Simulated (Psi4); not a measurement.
**BBr2F (SMILES FB(Br)Br): HF/cc-pVDZ**

Aim: the vertical ionisation energy of BBr2F at HF/cc-pVDZ, from 2 runs. 

Program for the calculation: Psi4 1.11.

2 further runs of the same task are left out: 1 that didn't finish, 1 set aside as unsound or not needed.

## 1. Starting point

The species is BBr2F (4 atoms), meant as a singlet with charge 0. SMILES: `FB(Br)Br`. Geometry: relaxed at PBE0-D4/def2-TZVP.

Bond lengths: F1–B2 1.307 Å, B2–Br3 1.901 Å, B2–Br4 1.901 Å. Angles: F1–B2–Br3 119.1°, F1–B2–Br4 119.1°, Br3–B2–Br4 121.7°.

## 2. A single-point energy at HF/cc-pVDZ

Contents of calc.py:

```python
import psi4

psi4.set_memory(2200000000)
psi4.set_num_threads(1)
psi4.core.set_output_file('psi4.out', False)

molecule = psi4.geometry("""
0 1
F      1.316550     0.465960     0.364370
B      0.123960     0.043770     0.034160
Br    -0.483040    -1.629420     0.701450
Br    -0.957470     1.119690    -1.099980
symmetry c1
no_reorient
no_com
""")

options = {'basis': 'cc-pVDZ', 'puream': True, 'e_convergence': 1e-09, 'd_convergence': 1e-08, 'scf_type': 'pk'}
psi4.set_options(options)

E, wfn = psi4.energy('hf', return_wfn=True)
psi4.oeprop(wfn, 'WIBERG_LOWDIN_INDICES', 'DIPOLE', 'MAYER_INDICES', title='HF')
print(f'hf energy: {E:.10f} Eh')
for k, v in sorted(psi4.core.scalar_variables().items()):
    print(f'{k:45s} {v:18.10f}')
```

Run with:

```bash
python calc.py
```

psi4.out, shortened:

```text
[...]
  Running in c1 symmetry.
[...]
  Nuclear repulsion =  430.663016420337158
[...]
  Multiplicity = 1
[...]
  Nalpha       = 42
  Nbeta        = 42
[...]
    Number of basis functions: 82
[...]
   @RHF iter   1: -5268.81612596800369   -3.38045e+00   9.18382e-03 ADIIS/DIIS
[...]
   @RHF iter  11: -5269.03162843447444   -1.54614e-11   9.79533e-09 DIIS
[...]
    Orbital Energies [Eh]
    ---------------------
    Doubly Occupied:
       1A   -490.093663     2A   -490.093661     3A    -65.230453
       4A    -65.230450     5A    -58.586986     6A    -58.586983
       7A    -58.586317     8A    -58.586315     9A    -58.586076
      10A    -58.586074    11A    -26.351623    12A     -9.879205
      13A     -9.879187    14A     -7.791101    15A     -7.490777
      16A     -7.490772    17A     -7.485182    18A     -7.485179
      19A     -7.483944    20A     -7.483941    21A     -3.227202
      22A     -3.227194    23A     -3.224585    24A     -3.224568
      25A     -3.223169    26A     -3.223138    27A     -3.216890
      28A     -3.216882    29A     -3.216822    30A     -3.216815
      31A     -1.669411    32A     -1.073246    33A     -1.036805
      34A     -0.820515    35A     -0.734132    36A     -0.719391
[...]
  @RHF Final Energy: -5269.03162843447444
   => Energetics <=
    Nuclear Repulsion Energy =            430.6630164203371578
    One-Electron Energy =               -8195.0007857658893045
    Two-Electron Energy =                2495.3061409110769091
    Total Energy =                      -5269.0316284344753512
[...]
 Multipole Moments:
 ------------------------------------------------------------------------------------
     Multipole            Electronic (a.u.)      Nuclear  (a.u.)        Total (a.u.)
 ------------------------------------------------------------------------------------
 L = 1.  Multiply by 2.5417464519 to convert [e a0] to [Debye]
 Dipole X            :         71.6213090          -71.7134057           -0.0920968
 Dipole Y            :         25.3426036          -25.3753558           -0.0327522
 Dipole Z            :         19.8134820          -19.8391386           -0.0256565
 Magnitude           :                                                    0.1010583
[...]
```

The script printed:

```text
hf energy: -5269.0316284345 Eh
CURRENT ENERGY                                  -5269.0316284345
CURRENT REFERENCE ENERGY                        -5269.0316284345
DD SOLVATION ENERGY                                 0.0000000000
HF KINETIC ENERGY                                5267.2601642099
HF POTENTIAL ENERGY                            -10536.2917926443
HF TOTAL ENERGY                                 -5269.0316284345
HF VIRIAL RATIO                                     2.0003363161
NUCLEAR REPULSION ENERGY                          430.6630164203
ONE-ELECTRON ENERGY                             -8195.0007857659
PCM POLARIZATION ENERGY                             0.0000000000
PE ENERGY                                           0.0000000000
SCF ITERATION ENERGY                            -5269.0316284345
SCF ITERATIONS                                     11.0000000000
SCF TOTAL ENERGY                                -5269.0316284345
TWO-ELECTRON ENERGY                              2495.3061409111
```

Run time: 58 s. Hardware: 1 thread of Intel Xeon Platinum 8259CL at 2.50GHz (Skylake/Cascade Lake), shared host; peak memory 0.47 GiB.

## 3. The doublet cation

Contents of calc.in:

```
memory 2.2 GB

molecule molecule1 {
  1 2
  F      1.316550     0.465960     0.364370
  B      0.123960     0.043770     0.034160
  Br    -0.483040    -1.629420     0.701450
  Br    -0.957470     1.119690    -1.099980
  symmetry c1
  no_reorient
  no_com
}

set basis cc-pVDZ
set reference uhf
set puream true
set e_convergence 1e-09
set d_convergence 1e-08
set scf_type pk
set maxiter 100

e_tot, wfn = energy('hf', return_wfn=True)
oeprop(wfn, 'MAYER_INDICES', 'LOWDIN_CHARGES', 'DIPOLE')
```

Run with:

```bash
psi4 calc.in calc.out -n 1
```

calc.out, shortened:

```text
[...]
  Running in c1 symmetry.
[...]
  Nuclear repulsion =  430.663016420337158
[...]
  Multiplicity = 2
[...]
  Nalpha       = 42
  Nbeta        = 41
[...]
    Number of basis functions: 82
[...]
   @UHF iter   1: -5268.46718049727951   -3.03151e+00   8.27464e-03 ADIIS/DIIS
[...]
   @UHF iter  18: -5268.63391486578439   -2.72848e-12   6.76372e-09 DIIS
[...]
   @S^2 Observed:                7.803331710E-01
[...]
    Orbital Energies [Eh]
    ---------------------
    Alpha Occupied:
       1A   -490.378785     2A   -490.378774     3A    -65.513711
       4A    -65.513699     5A    -58.873280     6A    -58.873268
       7A    -58.869125     8A    -58.869114     9A    -58.868579
      10A    -58.868568    11A    -26.555186    12A    -10.163440
      13A    -10.163420    14A     -8.022297    15A     -7.779570
      16A     -7.779557    17A     -7.769007    18A     -7.768995
      19A     -7.764254    20A     -7.764242    21A     -3.511088
      22A     -3.511060    23A     -3.510690    24A     -3.510672
      25A     -3.504926    26A     -3.504914    27A     -3.498537
      28A     -3.498515    29A     -3.498130    30A     -3.498118
      31A     -1.868992    32A     -1.351407    33A     -1.318629
      34A     -1.022386    35A     -0.939862    36A     -0.915461
[...]
  @UHF Final Energy: -5268.63391486578439
   => Energetics <=
    Nuclear Repulsion Energy =            430.6630164203371578
    One-Electron Energy =               -8172.6981074870673183
    Two-Electron Energy =                2473.4011762009454287
    Total Energy =                      -5268.6339148657843907
  UHF NO Occupations:
  HONO-2 :   40  A 1.9988907
  HONO-1 :   41  A 1.9872013
[...]
 Multipole Moments:
 ------------------------------------------------------------------------------------
     Multipole            Electronic (a.u.)      Nuclear  (a.u.)        Total (a.u.)
 ------------------------------------------------------------------------------------
 L = 1.  Multiply by 2.5417464519 to convert [e a0] to [Debye]
 Dipole X            :         70.5493687          -71.7134057           -1.1640370
 Dipole Y            :         24.9631856          -25.3753558           -0.4121702
 Dipole Z            :         19.5169324          -19.8391386           -0.3222062
 Magnitude           :                                                    1.2761988
[...]
```

Wall time 62 s (1 thread of Intel Xeon Platinum 8259CL at 2.50GHz (Skylake/Cascade Lake), shared host); peak memory 0.47 GiB.

## 4. What came out

Level: HF/cc-pVDZ.

```
                                          quantity           value
                       singlet BBr2F: total energy  -5269.03163 Eh
                      singlet BBr2F: dipole moment          0.26 D
                        singlet BBr2F: HOMO energy       -11.54 eV
                        singlet BBr2F: LUMO energy         2.61 eV
                      singlet BBr2F: HOMO–LUMO gap        14.15 eV
                      doublet cation: total energy  -5268.63391 Eh
doublet cation: HOMO energy (highest over α and β)       -16.51 eV
 doublet cation: LUMO energy (lowest over α and β)       -10.09 eV
                              doublet cation: ⟨S²⟩           0.780
vertical ionisation energy (to the doublet cation)       10.822 eV
```

The vertical ionisation energy comes to 10.82 eV (1044 kJ/mol). The negative HOMO energy of the first species, 11.54 eV, lies 0.72 eV above that difference.
